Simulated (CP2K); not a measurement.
# CH3CuOSi (Cu(CO)(SiH3)) at PM6

What is the energy difference between two shapes of CH3CuOSi (Cu(CO)(SiH3)) at PM6? 

The calculation is run with CP2K 2026.2.

1 further run of the same task is left out (it didn't finish).

## 1. The structure to begin with

CH3CuOSi has 7 atoms, charge 0, and is taken as a singlet. SMILES: `[O+]#[C-]->[Cu][SiH3]`. Geometry: a GFN2-xTB relaxation, a rough one for these elements and not checked as a minimum.

Bond lengths: Cu1–C2 1.795 Å, C2–O3 1.138 Å, Cu1–Si4 2.341 Å, Si4–H5 1.484 Å, Si4–H6 1.484 Å, Si4–H7 1.480 Å. Angles: Cu1–C2–O3 176.3°, C2–Cu1–Si4 170.7°, Cu1–Si4–H5 117.4°, Cu1–Si4–H6 117.5°, Cu1–Si4–H7 120.0°, H5–Si4–H6 99.3°, H5–Si4–H7 99.4°, H6–Si4–H7 99.3°.

## 2. Energy and gradient at PM6

molecule.pdb

```
HETATM    1 Cu   MOL A   1       0.038   0.171   0.965  1.00  0.00          CU
HETATM    2 C    MOL A   1      -0.027   0.011   2.752  1.00  0.00           C
HETATM    3 O    MOL A   1      -0.088  -0.160   3.875  1.00  0.00           O
HETATM    4 Si   MOL A   1       0.019   0.014  -1.371  1.00  0.00          SI
HETATM    5 H    MOL A   1       1.280   0.328  -2.087  1.00  0.00           H
HETATM    6 H    MOL A   1      -0.907   0.907  -2.111  1.00  0.00           H
HETATM    7 H    MOL A   1      -0.315  -1.272  -2.023  1.00  0.00           H
END
```

gas.inp

```
&global
  project gas
  run_type ENERGY_FORCE
  print_level MEDIUM
&end global

&force_eval
  method QS
  &dft
    charge 0
    multiplicity 1
    &qs
      method PM6
      eps_default 1.0E-10
      &se
        &coulomb
          cutoff [angstrom] 50
          rc_range [angstrom] 0
        &end coulomb
        &exchange
          cutoff [angstrom] 50
          rc_range [angstrom] 0
        &end exchange
      &end se
    &end qs
    &poisson
      periodic NONE
      poisson_solver ANALYTIC
    &end poisson
    &scf
      scf_guess ATOMIC
      eps_scf 1.0E-07
      max_scf 100
      added_mos 8
      &diagonalization
        algorithm STANDARD
      &end diagonalization
      &mixing
        method DIRECT_P_MIXING
        alpha 0.4
      &end mixing
      &smear ON
        method FERMI_DIRAC
        electronic_temperature [K] 300
      &end smear
    &end scf
    &print
      &moments
        periodic F
        reference COM
        max_moment 1
      &end moments
      &mo ON
        energies T
        occupation_numbers T
        ndigits 6
        &each
          qs_scf 0
        &end each
        add_last NUMERIC
      &end mo
      &hirshfeld OFF
      &end hirshfeld
    &end print
  &end dft
  &subsys
    &cell
      abc [angstrom] 10.2 10.2 14
      periodic NONE
    &end cell
    &topology
      coord_file_name molecule.pdb
      coord_file_format PDB
      conn_file_format OFF
      &center_coordinates
      &end center_coordinates
    &end topology
  &end subsys
  &print
    &forces ON
    &end forces
  &end print
&end force_eval
```

Command:

```bash
$ OMP_NUM_THREADS=1 cp2k.psmp gas.inp > gas.out
```

Output, shortened:

```text
CP2K| version string:                                       CP2K version 2026.2
[...]
 GLOBAL| Method name                                                        CP2K
[...]
 GLOBAL| Run type                                                   ENERGY_FORCE
[...]
                             - Atoms:                                          7
[...]
                             - Spherical basis functions:                     29
[...]
 Number of electrons:                                                         28
[...]
     1 P_Mix/Diag. 0.40E+00    0.0     0.83060537       -39.2573987214 -3.93E+01
[...]
    24 DIIS/Diag.  0.84E-07    0.0     0.00000006       -43.5415193721 -1.07E-13
  *** SCF run converged in    24 steps ***
  Core-core repulsion energy [eV]:                           1439.16672734585541
  Core Hamiltonian energy [eV]:                             -2021.00008834806385
  Two-electron integral energy [eV]:                        -1205.98327266161959
  Electronic energy [eV]:                                   -2623.99172467887365
  Electronic entropic energy:                                  -0.00000000000000
  Fermi energy:                                                -0.02075855100955
  Total energy [eV]:                                        -1184.82499733301802
  Atomic reference energy [eV]:                              1186.06421504430182
  Heat of formation [kcal/mol]:                                28.57704156934656
[...]
 SE_DIPOLE| Moment [Debye]          0.00156978      -0.14465817      -3.86608218
 SE_DIPOLE| Derivative [a.u.]       0.00000000       0.00000000       0.00000000
 ENERGY| Total FORCE_EVAL ( QS ) energy [hartree]            -43.541519372141273
 FORCES| Atomic forces [hartree/bohr]
 FORCES|   Atom     x               y               z               |f|
 FORCES|      1  7.51334511E-04 -1.40934768E-03 -1.06957848E-01   1.06969772E-01
 FORCES|      2 -2.66891608E-04  6.53645510E-04  4.18003888E-02   4.18063511E-02
 FORCES|      3 -1.31702854E-03 -4.03119874E-03  1.54035929E-02   1.59767269E-02
 FORCES|      4  1.21801302E-03  5.79151548E-03  3.00895653E-02   3.06660586E-02
 FORCES|      5  8.44233640E-03  2.31184061E-03  6.13614849E-03   1.06897132E-02
 FORCES|      6 -6.24697116E-03  6.17947648E-03  6.09761732E-03   1.06953969E-02
 FORCES|      7 -2.58079263E-03 -9.49593165E-03  7.43053533E-03   1.23306960E-02
 FORCES| Sum     9.02056208E-17 -1.11022302E-16  7.77156117E-16
 FORCES| Total atomic force                                       7.90211767E-16
[...]
```

Run time: 0.44 s. Hardware: 1 thread of Arm Neoverse N1, shared host; peak memory 0.14 GiB.

## 3. The distorted shape at the same level

molecule.pdb

```
HETATM    1 Cu   MOL A   1      -0.023   0.197   1.026  1.00  0.00          CU
HETATM    2 C    MOL A   1      -0.005   0.072   2.794  1.00  0.00           C
HETATM    3 O    MOL A   1      -0.091  -0.070   3.993  1.00  0.00           O
HETATM    4 Si   MOL A   1      -0.029  -0.164  -1.494  1.00  0.00          SI
HETATM    5 H    MOL A   1       1.435   0.408  -2.053  1.00  0.00           H
HETATM    6 H    MOL A   1      -0.887   0.902  -2.047  1.00  0.00           H
HETATM    7 H    MOL A   1      -0.117  -1.292  -1.942  1.00  0.00           H
END
```

gas.inp

```
&GLOBAL
  PROJECT gas
  RUN_TYPE ENERGY_FORCE
  PRINT_LEVEL MEDIUM
&END GLOBAL

&FORCE_EVAL
  METHOD Quickstep
  &DFT
    ! Quickstep
    &QS
      METHOD PM6
      EPS_DEFAULT 1.0E-10
      &SE
        &COULOMB
          CUTOFF [angstrom] 50
          RC_RANGE [angstrom] 0
        &END COULOMB
        &EXCHANGE
          CUTOFF [angstrom] 50
          RC_RANGE [angstrom] 0
        &END EXCHANGE
      &END SE
    &END QS
    &POISSON
      PERIODIC NONE
      POISSON_SOLVER ANALYTIC
    &END POISSON
    &SCF
      SCF_GUESS ATOMIC
      EPS_SCF 1.0E-07
      MAX_SCF 100
      ADDED_MOS 8
      &DIAGONALIZATION
        ALGORITHM STANDARD
      &END DIAGONALIZATION
      &MIXING
        METHOD DIRECT_P_MIXING
        ALPHA 0.4
      &END MIXING
      &SMEAR ON
        METHOD FERMI_DIRAC
        ELECTRONIC_TEMPERATURE [K] 300
      &END SMEAR
    &END SCF
    ! extra output
    &PRINT
      &MOMENTS
        PERIODIC F
        REFERENCE COM
        MAX_MOMENT 1
      &END MOMENTS
      &MO ON
        ENERGIES T
        OCCUPATION_NUMBERS T
        NDIGITS 6
        &EACH
          QS_SCF 0
        &END EACH
        ADD_LAST NUMERIC
      &END MO
      &HIRSHFELD OFF
      &END HIRSHFELD
    &END PRINT
  &END DFT
  ! structure
  &SUBSYS
    ! vacuum box
    &CELL
      ABC 10.3 10.2 14
      PERIODIC NONE
    &END CELL
    &TOPOLOGY
      COORD_FILE_NAME molecule.pdb
      COORD_FILE_FORMAT PDB
      CONN_FILE_FORMAT OFF
      &CENTER_COORDINATES
      &END CENTER_COORDINATES
    &END TOPOLOGY
  &END SUBSYS
  ! extra output
  &PRINT
    &FORCES ON
    &END FORCES
  &END PRINT
&END FORCE_EVAL
```

Command:

```bash
$ OMP_NUM_THREADS=1 cp2k.psmp gas.inp > gas.out
```

Output, shortened:

```text
CP2K| version string:                                       CP2K version 2026.2
[...]
 GLOBAL| Method name                                                        CP2K
[...]
 GLOBAL| Run type                                                   ENERGY_FORCE
[...]
                             - Atoms:                                          7
[...]
                             - Spherical basis functions:                     29
[...]
 Number of electrons:                                                         28
[...]
     1 P_Mix/Diag. 0.40E+00    0.0     0.80894279       -39.3423378583 -3.93E+01
[...]
    24 DIIS/Diag.  0.55E-07    0.0     0.00000008       -43.4816217452 -7.11E-14
  *** SCF run converged in    24 steps ***
  Core-core repulsion energy [eV]:                           1414.67272751340738
  Core Hamiltonian energy [eV]:                             -2018.60268142177483
  Two-electron integral energy [eV]:                        -1158.53029221148745
  Electronic energy [eV]:                                   -2597.86782752751833
  Electronic entropic energy:                                  -0.00000000000000
  Fermi energy:                                                -0.02928617970521
  Total energy [eV]:                                        -1183.19510001411118
  Atomic reference energy [eV]:                              1186.06421504430182
  Heat of formation [kcal/mol]:                                66.16336963104143
[...]
 ENERGY| Total FORCE_EVAL ( QS ) energy [hartree]            -43.481621745195916
 FORCES| Atomic forces [hartree/bohr]
 FORCES|   Atom     x               y               z               |f|
 FORCES|      1 -9.92087944E-04 -9.92559895E-03 -1.01974736E-01   1.02461449E-01
 FORCES|      2 -6.55918926E-03 -1.14433869E-02  1.62368133E-01   1.62902991E-01
 FORCES|      3  7.10269346E-03  1.03087822E-02 -1.07394944E-01   1.08122121E-01
 FORCES|      4  6.23228214E-02  1.21926799E-01  7.30601352E-02   1.55203292E-01
 FORCES|      5 -3.49694344E-02 -1.70402323E-02  1.56556431E-02   4.19324459E-02
 FORCES|      6 -1.15688216E-02 -1.80411901E-03 -6.01089920E-03   1.31614356E-02
 FORCES|      7 -1.53359818E-02 -9.20222445E-02 -3.57033327E-02   9.98900084E-02
 FORCES| Sum     2.42861287E-17 -2.22044605E-16 -8.32667268E-16
 FORCES| Total atomic force                                       8.62106955E-16
[...]
```

Run time: 0.44 s. Hardware: 1 thread of Arm Neoverse N1, shared host; peak memory 0.14 GiB.

## 4. Results

Level: PM6.

```
                                                  quantity          value
                                 first shape: total energy   -43.54152 Eh
                                first shape: dipole moment         3.87 D
                                  first shape: HOMO energy       -8.40 eV
                                  first shape: LUMO energy        0.35 eV
                                first shape: HOMO–LUMO gap        8.75 eV
    first shape: heat of formation at this unrelaxed shape  28.6 kcal/mol
                     first shape: largest force on an atom     5.501 eV/Å
                             distorted shape: total energy   -43.48162 Eh
                            distorted shape: dipole moment         2.66 D
                              distorted shape: HOMO energy       -7.92 eV
                              distorted shape: LUMO energy        0.11 eV
                            distorted shape: HOMO–LUMO gap        8.03 eV
distorted shape: heat of formation at this unrelaxed shape  66.2 kcal/mol
                 distorted shape: largest force on an atom     8.377 eV/Å
                    energy change with the atoms displaced       1.630 eV
```

**Reading.** With the atoms displaced the energy rises by 1.63 eV (157 kJ/mol). The first shape isn't relaxed at this level, so the change isn't measured from a minimum. The largest force (first shape) is 5.50 eV/Å: the shape isn't a stationary point for this species at this level.
